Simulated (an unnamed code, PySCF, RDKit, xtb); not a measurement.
# C3H10FPSi: ranking a sample of isomers

A sample of isomers of C3H10FPSi is drawn. Aim: find which of them has the lowest free energy at 298.15 K, then its properties. The sample is small against all isomers, and the most stable one of this formula need not be in it.

The funnel: GFN2-xTB relaxations, single points with a density functional, relaxations at PBE-D3(BJ)/def2-SVP, harmonic vibrations (at GFN2-xTB), and a last energy at a higher level. All values are calculated.

### Step 1. Drawing up candidates

Isomers were taken from a list of plausible structures; this is a sample, not all of them. That gives 5 candidates.

```csv
label,SMILES,spin
c207,CC[Si@H](P)CF,singlet
c368,FCCC[SiH2]P,singlet
c477,CC(C)[Si@H](F)P,singlet
c579,CC[C@H](F)[SiH2]P,singlet
c823,C[C@H](CF)[SiH2]P,singlet
```

Candidates are built by distance geometry, with a force field where one applies, in up to four conformers (letters a to d).

### Step 2. First filter: tight binding

All 18 starts are relaxed the same way. One of them, c579d (taken from a list of plausible isomers, embedded by distance geometry and MMFF94), in full:

Contents of start.xyz:

```xyz
16
c579d
C     -1.132735    -0.803894     0.704525
C      0.365952    -1.150994     0.376182
C      1.367147    -0.293794     1.132653
F      1.124828    -0.406332     2.440244
P      2.037843     1.745361    -1.470698
Si     1.495603     1.526868     0.673774
H     -1.357940     0.193087     0.343703
H     -1.302751    -0.821805     1.788146
H     -1.776272    -1.593527     0.276068
H      0.544833    -2.168519     0.689662
H      0.502232    -1.121809    -0.704945
H      2.373652    -0.702782     0.932097
H      0.211737     2.241719     0.849156
H      2.532983     2.203786     1.492998
H      0.760156     1.396809    -2.044639
H      1.829712     3.182816    -1.540668
```

Started as:

```bash
$ xtb start.xyz --gfn 2 --opt
```

Output, cut to the lines that bear on the results:

```text
* xtb version 6.7.1
[...]
          :  # basis functions                  46          :
[...]
          :  # electrons                        38          :
[...]
          :  Hamiltonian                  GFN2-xTB          :
[...]
          :  net charge                          0          :
          :  unpaired electrons                  0          :
[...]
   *** convergence criteria satisfied after 13 iterations ***
[...]
   *** GEOMETRY OPTIMIZATION CONVERGED AFTER 22 ITERATIONS ***
[...]
   *** convergence criteria satisfied after 3 iterations ***
[...]
         ::                     SUMMARY                     ::
         :::::::::::::::::::::::::::::::::::::::::::::::::::::
         :: total energy             -20.494533750676 Eh    ::
         :: gradient norm              0.000411366663 Eh/a0 ::
         :: HOMO-LUMO gap              4.687329962756 eV    ::
         ::.................................................::
         :: SCC energy               -20.684901603817 Eh    ::
         :: -> isotropic ES            0.030927844505 Eh    ::
         :: -> anisotropic ES          0.000766451518 Eh    ::
         :: -> anisotropic XC          0.001512988702 Eh    ::
         :: -> dispersion             -0.011350427285 Eh    ::
         :: repulsion energy           0.190367853141 Eh    ::
         :: add. restraining           0.000000000000 Eh    ::
         :: total charge              -0.000000000000 e     ::
         :::::::::::::::::::::::::::::::::::::::::::::::::::::
[...]
        19        2.0000           -0.3905109             -10.6263 (HOMO)
        20                         -0.2182547              -5.9390 (LUMO)
[...]
          | TOTAL ENERGY              -20.494533750676 Eh   |
          | GRADIENT NORM               0.000411366663 Eh/α |
          | HOMO-LUMO GAP               4.687329962756 eV   |
           -------------------------------------------------
[...]
```

Hardware: 4 threads of Arm Neoverse V1, shared host.

### Step 3. What the search left

18 of the 18 relaxations converged. 18 distinct structures remain:

```csv
label,start,SMILES after,spin,energy (kcal/mol)
c477a,drawn,CC(C)[Si@H](F)P,singlet,0.0
c477b,drawn,CC(C)[Si@H](F)P,singlet,1.0
c823a,drawn,C[C@H](CF)[SiH2]P,singlet,38.9
c823d,drawn,C[C@H](CF)[SiH2]P,singlet,38.9
c368a,drawn,FCCC[SiH2]P,singlet,39.5
c368b,drawn,FCCC[SiH2]P,singlet,40.0
c579d,drawn,CC[C@H](F)[SiH2]P,singlet,40.1
c823c,drawn,C[C@H](CF)[SiH2]P,singlet,40.2
c823b,drawn,C[C@H](CF)[SiH2]P,singlet,40.2
c368d,drawn,FCCC[SiH2]P,singlet,40.3
c368c,drawn,FCCC[SiH2]P,singlet,40.4
c579b,drawn,CC[C@H](F)[SiH2]P,singlet,40.5
c579a,drawn,CC[C@H](F)[SiH2]P,singlet,41.5
c579c,drawn,CC[C@H](F)[SiH2]P,singlet,41.8
c207d,drawn,CC[Si@H](P)CF,singlet,49.2
c207c,drawn,CC[Si@H](P)CF,singlet,49.8
c207b,drawn,CC[Si@H](P)CF,singlet,50.2
c207a,drawn,CC[Si@H](P)CF,singlet,50.3
```

### Step 4. Screening with a density functional

A choice of the minima (the low ones first, few conformers of a pattern, up to a cap) and the lowest that fell apart get a single point at r2SCAN-D4/def2-SVP on the tight-binding geometry, and one at HF/STO-3G for comparison. The lowest singlets are also tried as triplets at the same geometry (label ending in t). The first, c477a:

Contents of input.yaml:

```yaml
crystal:
  periodic: [false, false, false]
  atoms:
    - {symbol: C, position_ang: [0.273002, -0.190461, 2.255350]}
    - {symbol: C, position_ang: [0.233837, 0.254545, 0.796048]}
    - {symbol: C, position_ang: [1.646326, 0.487052, 0.265124]}
    - {symbol: F, position_ang: [-2.387826, 1.362830, 0.898012]}
    - {symbol: P, position_ang: [-0.828574, 2.369220, -1.606719]}
    - {symbol: Si, position_ang: [-0.863155, 1.796583, 0.557283]}
    - {symbol: H, position_ang: [0.736187, 0.572386, 2.877659]}
    - {symbol: H, position_ang: [0.847987, -1.109378, 2.360153]}
    - {symbol: H, position_ang: [-0.732350, -0.370685, 2.627914]}
    - {symbol: H, position_ang: [-0.210946, -0.559768, 0.210934]}
    - {symbol: H, position_ang: [1.616956, 0.797667, -0.779218]}
    - {symbol: H, position_ang: [2.237912, -0.424513, 0.332580]}
    - {symbol: H, position_ang: [2.150554, 1.261596, 0.840276]}
    - {symbol: H, position_ang: [-0.625062, 2.844748, 1.547965]}
    - {symbol: H, position_ang: [0.237093, 3.242915, -1.481897]}
    - {symbol: H, position_ang: [-1.760205, 3.382783, -1.470613]}
basis:
  gaussian:
    orbitals: def2-SVP
hamiltonian:
  xc: r2scan
  dispersion: d4
scf:
  lower_state_search: "off"
```

Started as:

```bash
$ dft run input.yaml --threads 4 --pin off --max-ram 7830MiB --events-out events.jsonl --progress --plain --runs-dir runs
```

Output, cut to the lines that bear on the results:

```text
Warning: RAYON_NUM_THREADS=4 ignored (pool sized by the plan → 4); use --threads N
Functional definition: r2SCAN
  name "r2SCAN"
[...]
1605 factors; their error is unknown
[...]
mean field -23144.77180322 eV, -850.5546756786 hartree, gradient 3.1e-6 eV, S^2 0.000000; 0 other end points of the search recorded, 0 dependent functions left out
reference -23144.77181464 eV, -850.5546760981 hartree; 33, 33 occupied and 109, 109 virtual orbitals, 1605 factors
Total energy: -23144.87533376 eV, -850.5584803558 hartree
Checks for a lower state left out: stability, starts, cluster_reference, orbital_swaps, neighbouring_geometries, increment
```

Run time: 2.2 s. Hardware: 4 threads of Arm Neoverse V1, shared host; peak memory 0.19 GiB.

Relative energies in kcal/mol, each column from its lowest structure that stays in one piece:

```csv
label,SMILES,spin,GFN2-xTB,HF/STO-3G,r2SCAN-D4/def2-SVP
c477b,CC(C)[Si@H](F)P,singlet,1.0,0.0,0.0
c477a,CC(C)[Si@H](F)P,singlet,0.0,0.9,0.2
c823d,C[C@H](CF)[SiH2]P,singlet,38.9,19.6,43.6
c823a,C[C@H](CF)[SiH2]P,singlet,38.9,19.8,44.2
c477bt,CC(C)[Si@H](F)P,triplet,–,–,131.8
c823dt,C[C@H](CF)[SiH2]P,triplet,–,–,178.3
```

### Step 5. Refinement at PBE-D3(BJ)/def2-SVP

3 candidates are relaxed at PBE-D3(BJ)/def2-SVP (chosen among the lowest in one piece, one conformer a pattern, with other spins of them). The first, c477b:

Contents of input.yaml:

```yaml
crystal:
  periodic: [false, false, false]
  atoms:
    - symbol: C
      position_ang: [-0.873446, 2.049143, -1.115979]
    - symbol: C
      position_ang: [0.372174, 1.196538, -0.880761]
    - symbol: C
      position_ang: [0.389193, 0.004352, -1.835316]
    - symbol: F
      position_ang: [0.565574, 2.008673, 1.821734]
    - symbol: P
      position_ang: [2.340979, -0.519309, 1.469902]
    - symbol: Si
      position_ang: [0.499662, 0.647013, 0.948822]
    - symbol: H
      position_ang: [-0.882545, 2.907826, -0.449724]
    - symbol: H
      position_ang: [-0.898490, 2.410249, -2.143039]
    - symbol: H
      position_ang: [-1.775540, 1.468278, -0.937552]
    - symbol: H
      position_ang: [1.247152, 1.819053, -1.106693]
    - symbol: H
      position_ang: [-0.480114, -0.629333, -1.671838]
    - symbol: H
      position_ang: [1.283937, -0.599582, -1.691559]
    - symbol: H
      position_ang: [0.371526, 0.342847, -2.870027]
    - symbol: H
      position_ang: [-0.710907, -0.006994, 1.436250]
    - symbol: H
      position_ang: [3.050314, -0.174737, 0.330703]
    - symbol: H
      position_ang: [1.882173, -1.695769, 0.902170]
basis:
  gaussian:
    orbitals: def2-SVP
hamiltonian:
  xc: pbe
  dispersion: d3bj
scf:
  lower_state_search: "off"
relax:
  f_tol: 0.006
```

Started as:

```bash
$ dft run input.yaml --threads 4 --pin off --max-ram 7830MiB --events-out events.jsonl --progress --plain --runs-dir runs
```

Output, cut to the lines that bear on the results:

```text
Warning: RAYON_NUM_THREADS=4 ignored (pool sized by the plan → 4); use --threads N
[...]
Functional definition: PBE
  name "PBE"
[...]
1605 factors; their error is unknown
[...]
mean field -23133.48052357 eV, -850.1397288048 hartree, gradient 2.0e-6 eV, S^2 0.000000; 0 other end points of the search recorded, 0 dependent functions left out
[...]
reference -23133.48056030 eV, -850.1397301548 hartree; 33, 33 occupied and 109, 109 virtual orbitals, 1605 factors
[...]
Atom 12 at     0.275129     0.245215    -2.880479 Å, force     0.000601    -0.000347     0.000268 eV/Å
Atom 13 at    -0.733187    -0.150206     1.330754 Å, force     0.001180     0.000765    -0.000509 eV/Å
Atom 14 at     3.153503     0.089709     0.526986 Å, force    -0.000473    -0.001249    -0.000304 eV/Å
Atom 15 at     1.949928    -1.614531     0.636855 Å, force     0.000727     0.000359    -0.000005 eV/Å
Dipole moment:    -0.037909    -0.122290    -0.471150 e Å
Checks for a lower state left out: stability, starts, cluster_reference, orbital_swaps, neighbouring_geometries, increment
```

Wall time 23 s (4 threads of Arm Neoverse V1, shared host); peak memory 0.19 GiB.

Energy change by step (eV): 0.0000, -0.1871, -0.2037, -0.2075, -0.2178, -0.2186, -0.2056, -0.2201, -0.2209, -0.2214, -0.2213, -0.2216, -0.2217, -0.2217, -0.2217.

After the run. Bond lengths: C1–C2 1.538 Å, C2–C3 1.536 Å, C2–Si6 1.895 Å, F4–Si6 1.650 Å, P5–Si6 2.276 Å, C1–H7 1.108 Å, C1–H8 1.111 Å, C1–H9 1.111 Å, C2–H10 1.115 Å, C3–H11 1.111 Å, C3–H12 1.109 Å, C3–H13 1.111 Å, Si6–H14 1.507 Å, P5–H15 1.443 Å, P5–H16 1.443 Å. Some angles: C1–C2–C3 112.4°, C1–C2–Si6 109.9°, C3–C2–Si6 111.5°, C2–Si6–F4 107.2°, C2–Si6–P5 116.0°, F4–Si6–P5 107.3°, C1–C2–H10 108.6°, C3–C2–H10 108.8°, Si6–C2–H10 105.3°, C2–C1–H7 111.7°.

### Step 6. Ranking at PBE-D3(BJ)/def2-SVP

```csv
label,spin,r2SCAN-D4/def2-SVP (kcal/mol),"PBE-D3(BJ)/def2-SVP, relaxed (kcal/mol)",time,note
c477b,singlet,0.0,0.0,23 s,
c823d,singlet,43.6,42.4,23 s,
c477bt,triplet,131.8,71.1,3.4 min,fell apart ([CH3][CH]([CH3])[SiH][F].[PH2] ‡)
```

‡ marks the bonded skeleton alone, with all bonds drawn single: no Lewis structure was assigned that passes a check against the bond lengths.

c477b: Bond lengths: C1–C2 1.538 Å, C2–C3 1.536 Å, C2–Si6 1.895 Å, F4–Si6 1.650 Å, P5–Si6 2.276 Å, C1–H7 1.108 Å, C1–H8 1.111 Å, C1–H9 1.111 Å, C2–H10 1.115 Å, C3–H11 1.111 Å, C3–H12 1.109 Å, C3–H13 1.111 Å, Si6–H14 1.507 Å, P5–H15 1.443 Å, P5–H16 1.443 Å. Some angles: C1–C2–C3 112.4°, C1–C2–Si6 109.9°, C3–C2–Si6 111.5°, C2–Si6–F4 107.2°, C2–Si6–P5 116.0°, F4–Si6–P5 107.3°, C1–C2–H10 108.6°, C3–C2–H10 108.8°, Si6–C2–H10 105.3°, C2–C1–H7 111.7°.

c823d: Bond lengths: C1–C2 1.536 Å, C2–C3 1.523 Å, C3–F4 1.398 Å, C2–Si6 1.920 Å, P5–Si6 2.280 Å, C1–H7 1.109 Å, C1–H8 1.111 Å, C1–H9 1.109 Å, C2–H10 1.115 Å, C3–H11 1.113 Å, C3–H12 1.115 Å, Si6–H13 1.507 Å, Si6–H14 1.509 Å, P5–H15 1.442 Å, P5–H16 1.438 Å. Some angles: C1–C2–C3 112.4°, C1–C2–Si6 111.7°, C3–C2–Si6 111.1°, C2–C3–F4 110.2°, C2–Si6–P5 110.3°, C1–C2–H10 109.7°, C3–C2–H10 106.7°, Si6–C2–H10 104.9°, C2–C1–H7 110.7°, C2–C1–H8 111.1°.

c477bt: Bond lengths: C1–C2 1.537 Å, C2–C3 1.535 Å, C2–Si6 1.906 Å, F4–Si6 1.657 Å, C1–H7 1.108 Å, C1–H8 1.112 Å, C1–H9 1.111 Å, C2–H10 1.114 Å, C3–H11 1.111 Å, C3–H12 1.110 Å, C3–H13 1.111 Å, Si6–H14 1.524 Å, P5–H15 1.468 Å, P5–H16 1.440 Å. Some angles: C1–C2–C3 112.8°, C1–C2–Si6 110.2°, C3–C2–Si6 110.2°, C2–Si6–F4 107.8°, C1–C2–H10 109.0°, C3–C2–H10 108.8°, Si6–C2–H10 105.5°, C2–C1–H7 111.7°, C2–C1–H8 110.9°, C2–C1–H9 111.3°. A long bond or contact: P5–Si6 3.019 Å.

### Step 7. Harmonic analysis of the finalists

The lowest few in one piece go on as finalists (c477bt drops out). In this search the thermal terms come from GFN2-xTB at its own nearest minimum. The first, c477b:

Contents of start.xyz:

```xyz
16
c477b
C     -0.824437     2.096068    -1.101131
C      0.375699     1.157993    -0.888820
C      0.332269    -0.065888    -1.815770
F      0.483993     2.032163     1.829385
P      2.328989    -0.543950     1.527138
Si     0.482369     0.646575     0.933076
H     -0.778537     2.979189    -0.433187
H     -0.862707     2.461721    -2.149521
H     -1.783537     1.572412    -0.900823
H      1.312754     1.726898    -1.090177
H     -0.559807    -0.696524    -1.613257
H      1.229221    -0.708596    -1.703937
H      0.275129     0.245215    -2.880479
H     -0.733187    -0.150206     1.330754
H      3.153503     0.089709     0.526986
H      1.949928    -1.614531     0.636855
```

Started as:

```bash
$ xtb start.xyz --gfn 2 --ohess tight
```

Output, cut to the lines that bear on the results:

```text
[...]
         ::                     SUMMARY                     ::
         :::::::::::::::::::::::::::::::::::::::::::::::::::::
         :: total energy             -20.556780522776 Eh    ::
         :: gradient norm              0.000370583571 Eh/a0 ::
         :: HOMO-LUMO gap              4.645369968958 eV    ::
         ::.................................................::
         :: SCC energy               -20.760660318652 Eh    ::
         :: -> isotropic ES            0.030690491709 Eh    ::
         :: -> anisotropic ES          0.002603010150 Eh    ::
         :: -> anisotropic XC          0.006856816358 Eh    ::
         :: -> dispersion             -0.011114054091 Eh    ::
         :: repulsion energy           0.203879795876 Eh    ::
         :: add. restraining           0.000000000000 Eh    ::
         :: total charge               0.000000000000 e     ::
         :::::::::::::::::::::::::::::::::::::::::::::::::::::
[...]
          | TOTAL ENERGY              -20.556780522782 Eh   |
          | TOTAL ENTHALPY            -20.424313801081 Eh   |
          | TOTAL FREE ENERGY         -20.470111920008 Eh   |
          | GRADIENT NORM               0.000370583819 Eh/α |
[...]
```

### Step 8. Zero-point energy and free-energy terms

As xtb prints them, at 298.15 K, with its own treatment of low modes:

```csv
label,SMILES,spin,lowest mode (cm⁻¹),zero-point (kcal/mol),G − E (kcal/mol)
c477b,CC(C)[Si@H](F)P,singlet,38,76.3,54.4
c823d,C[C@H](CF)[SiH2]P,singlet,35,74.5,52.9
```

### Step 9. The final energy

Single points at CCSD(T)/def2-SVP + MP2/def2-TZVPP - MP2/def2-SVP on the refined geometries decide the order.

c477b, CCSD(T)/def2-SVP:

Contents of input.yaml:

```yaml
crystal:
  periodic: [false, false, false]
  atoms:
    - {symbol: C, position_ang: [-0.824437, 2.096068, -1.101131]}
    - {symbol: C, position_ang: [0.375699, 1.157993, -0.888820]}
    - {symbol: C, position_ang: [0.332269, -0.065888, -1.815770]}
    - {symbol: F, position_ang: [0.483993, 2.032163, 1.829385]}
    - {symbol: P, position_ang: [2.328989, -0.543950, 1.527138]}
    - {symbol: Si, position_ang: [0.482369, 0.646575, 0.933076]}
    - {symbol: H, position_ang: [-0.778537, 2.979189, -0.433187]}
    - {symbol: H, position_ang: [-0.862707, 2.461721, -2.149521]}
    - {symbol: H, position_ang: [-1.783537, 1.572412, -0.900823]}
    - {symbol: H, position_ang: [1.312754, 1.726898, -1.090177]}
    - {symbol: H, position_ang: [-0.559807, -0.696524, -1.613257]}
    - {symbol: H, position_ang: [1.229221, -0.708596, -1.703937]}
    - {symbol: H, position_ang: [0.275129, 0.245215, -2.880479]}
    - {symbol: H, position_ang: [-0.733187, -0.150206, 1.330754]}
    - {symbol: H, position_ang: [3.153503, 0.089709, 0.526986]}
    - {symbol: H, position_ang: [1.949928, -1.614531, 0.636855]}
basis:
  gaussian:
    orbitals: def2-SVP
correlation:
  method: ccsd_t
  frozen_orbitals: {C: 1, F: 1, Si: 5, P: 5, H: 0}
```

Started as:

```bash
$ dft run input.yaml --threads 4 --pin off --max-ram 7830MiB --events-out events.jsonl --progress --plain --runs-dir runs
```

Output, cut to the lines that bear on the results:

```text
Warning: RAYON_NUM_THREADS=4 ignored (pool sized by the plan → 4); use --threads N
Functional definition: HF
  name "HF"
[...]
1419 factors; integrals over basis functions are off by at most 1.0e-3 eV
[...]
mean field -23081.76161403 eV, -848.2390939355 hartree, gradient 8.1e-7 eV, S^2 0.000000; 0 other end points of the search recorded, 0 dependent functions left out
14 core orbitals not correlated: weight in the atoms' cores, before any rotation towards them, 1.000 or more for the frozen orbitals, at most 0.000 for the correlated occupied ones
reference -23081.76161403 eV, -848.2390939355 hartree; 19, 19 occupied and 109, 109 virtual orbitals, 1419 factors
second order -22.90884800 eV of doubles, -0.00000000 eV of singles
cycle   1  -24.23895586 eV  change    -1.3e0 eV  update   1.1e-1
[...]
cycle   9  -25.01536167 eV  change   -4.3e-6 eV  update   1.8e-5
perturbative correction -0.68385438 eV, -0.0251311848 hartree
Total energy: -23107.46083007 eV, -849.1835227057 hartree
```

It took 27 s on 4 threads of Arm Neoverse V1, shared host; peak memory 1.1 GiB.

### Step 10. c477b at MP2/def2-TZVPP

input.yaml, as its differences from that of step 9:

```diff
@@ -21,5 +21,5 @@
   gaussian:
-    orbitals: def2-SVP
+    orbitals: def2-TZVPP
 correlation:
-  method: ccsd_t
+  method: mp2
   frozen_orbitals: {C: 1, F: 1, Si: 5, P: 5, H: 0}
```

Started as:

```bash
$ dft run input.yaml --threads 4 --pin off --max-ram 7830MiB --events-out events.jsonl --progress --plain --runs-dir runs
```

Output, cut to the lines that bear on the results:

```text
Warning: RAYON_NUM_THREADS=4 ignored (pool sized by the plan → 4); use --threads N
Functional definition: HF
  name "HF"
[...]
2021 factors; integrals over basis functions are off by at most 1.1e-3 eV
[...]
mean field -23094.85993425 eV, -848.7204483254 hartree, gradient 2.1e-6 eV, S^2 0.000000; 0 other end points of the search recorded, 0 dependent functions left out
14 core orbitals not correlated: weight in the atoms' cores, before any rotation towards them, 1.000 or more for the frozen orbitals, at most 0.000 for the correlated occupied ones
reference -23094.85993425 eV, -848.7204483254 hartree; 19, 19 occupied and 315, 315 virtual orbitals, 2021 factors
second order -28.92236100 eV of doubles, -0.00000000 eV of singles
Total energy: -23123.78229525 eV, -849.7833254880 hartree
```

It took 13 s on 4 threads of Arm Neoverse V1, shared host; peak memory 1.2 GiB.

### Step 11. c823d at CCSD(T)/def2-SVP

Contents of input.yaml:

```yaml
crystal:
  periodic: [false, false, false]
  atoms:
    - symbol: C
      position_ang: [1.537588, -0.585825, 0.220775]
    - symbol: C
      position_ang: [0.071008, -0.131804, 0.263914]
    - symbol: C
      position_ang: [-0.608659, -0.238075, -1.095110]
    - symbol: F
      position_ang: [-0.079937, 0.710578, -1.975864]
    - symbol: P
      position_ang: [1.268803, 3.082091, -0.125400]
    - symbol: Si
      position_ang: [-0.102279, 1.638640, 0.985338]
    - symbol: H
      position_ang: [2.117020, 0.031004, -0.495312]
    - symbol: H
      position_ang: [1.619846, -1.645095, -0.104011]
    - symbol: H
      position_ang: [2.028171, -0.497640, 1.210937]
    - symbol: H
      position_ang: [-0.503875, -0.783506, 0.962027]
    - symbol: H
      position_ang: [-1.704574, -0.060970, -1.015187]
    - symbol: H
      position_ang: [-0.445928, -1.243590, -1.548279]
    - symbol: H
      position_ang: [0.356454, 1.609918, 2.420718]
    - symbol: H
      position_ang: [-1.556283, 2.040218, 0.955556]
    - symbol: H
      position_ang: [0.823327, 4.215131, 0.648187]
    - symbol: H
      position_ang: [0.317183, 3.311192, -1.178423]
basis:
  gaussian:
    orbitals: def2-SVP
total_charge: 0
correlation:
  method: ccsd_t
  frozen_orbitals: {C: 1, F: 1, Si: 5, P: 5, H: 0}
```

Started as:

```bash
$ dft run input.yaml --threads 4 --pin off --max-ram 7830MiB --events-out events.jsonl --progress --plain --runs-dir runs
```

Output, cut to the lines that bear on the results:

```text
Warning: RAYON_NUM_THREADS=4 ignored (pool sized by the plan → 4); use --threads N
Functional definition: HF
  name "HF"
[...]
1420 factors; integrals over basis functions are off by at most 1.2e-3 eV
[...]
mean field -23079.84056000 eV, -848.1684965023 hartree, gradient 2.1e-6 eV, S^2 0.000000; 0 other end points of the search recorded, 0 dependent functions left out
14 core orbitals not correlated: weight in the atoms' cores, before any rotation towards them, 1.000 or more for the frozen orbitals, at most 0.000 for the correlated occupied ones
reference -23079.84056000 eV, -848.1684965023 hartree; 19, 19 occupied and 109, 109 virtual orbitals, 1420 factors
second order -22.78485652 eV of doubles, -0.00000000 eV of singles
cycle   1  -24.19264492 eV  change    -1.4e0 eV  update   1.1e-1
[...]
cycle   9  -24.99285405 eV  change   -9.1e-6 eV  update   1.8e-5
perturbative correction -0.69544476 eV, -0.0255571237 hartree
Total energy: -23105.52885881 eV, -849.1125240714 hartree
```

Run time: 26 s. Hardware: 4 threads of Arm Neoverse V1, shared host; peak memory 1.1 GiB.

(Continued in part 2 of 2.)
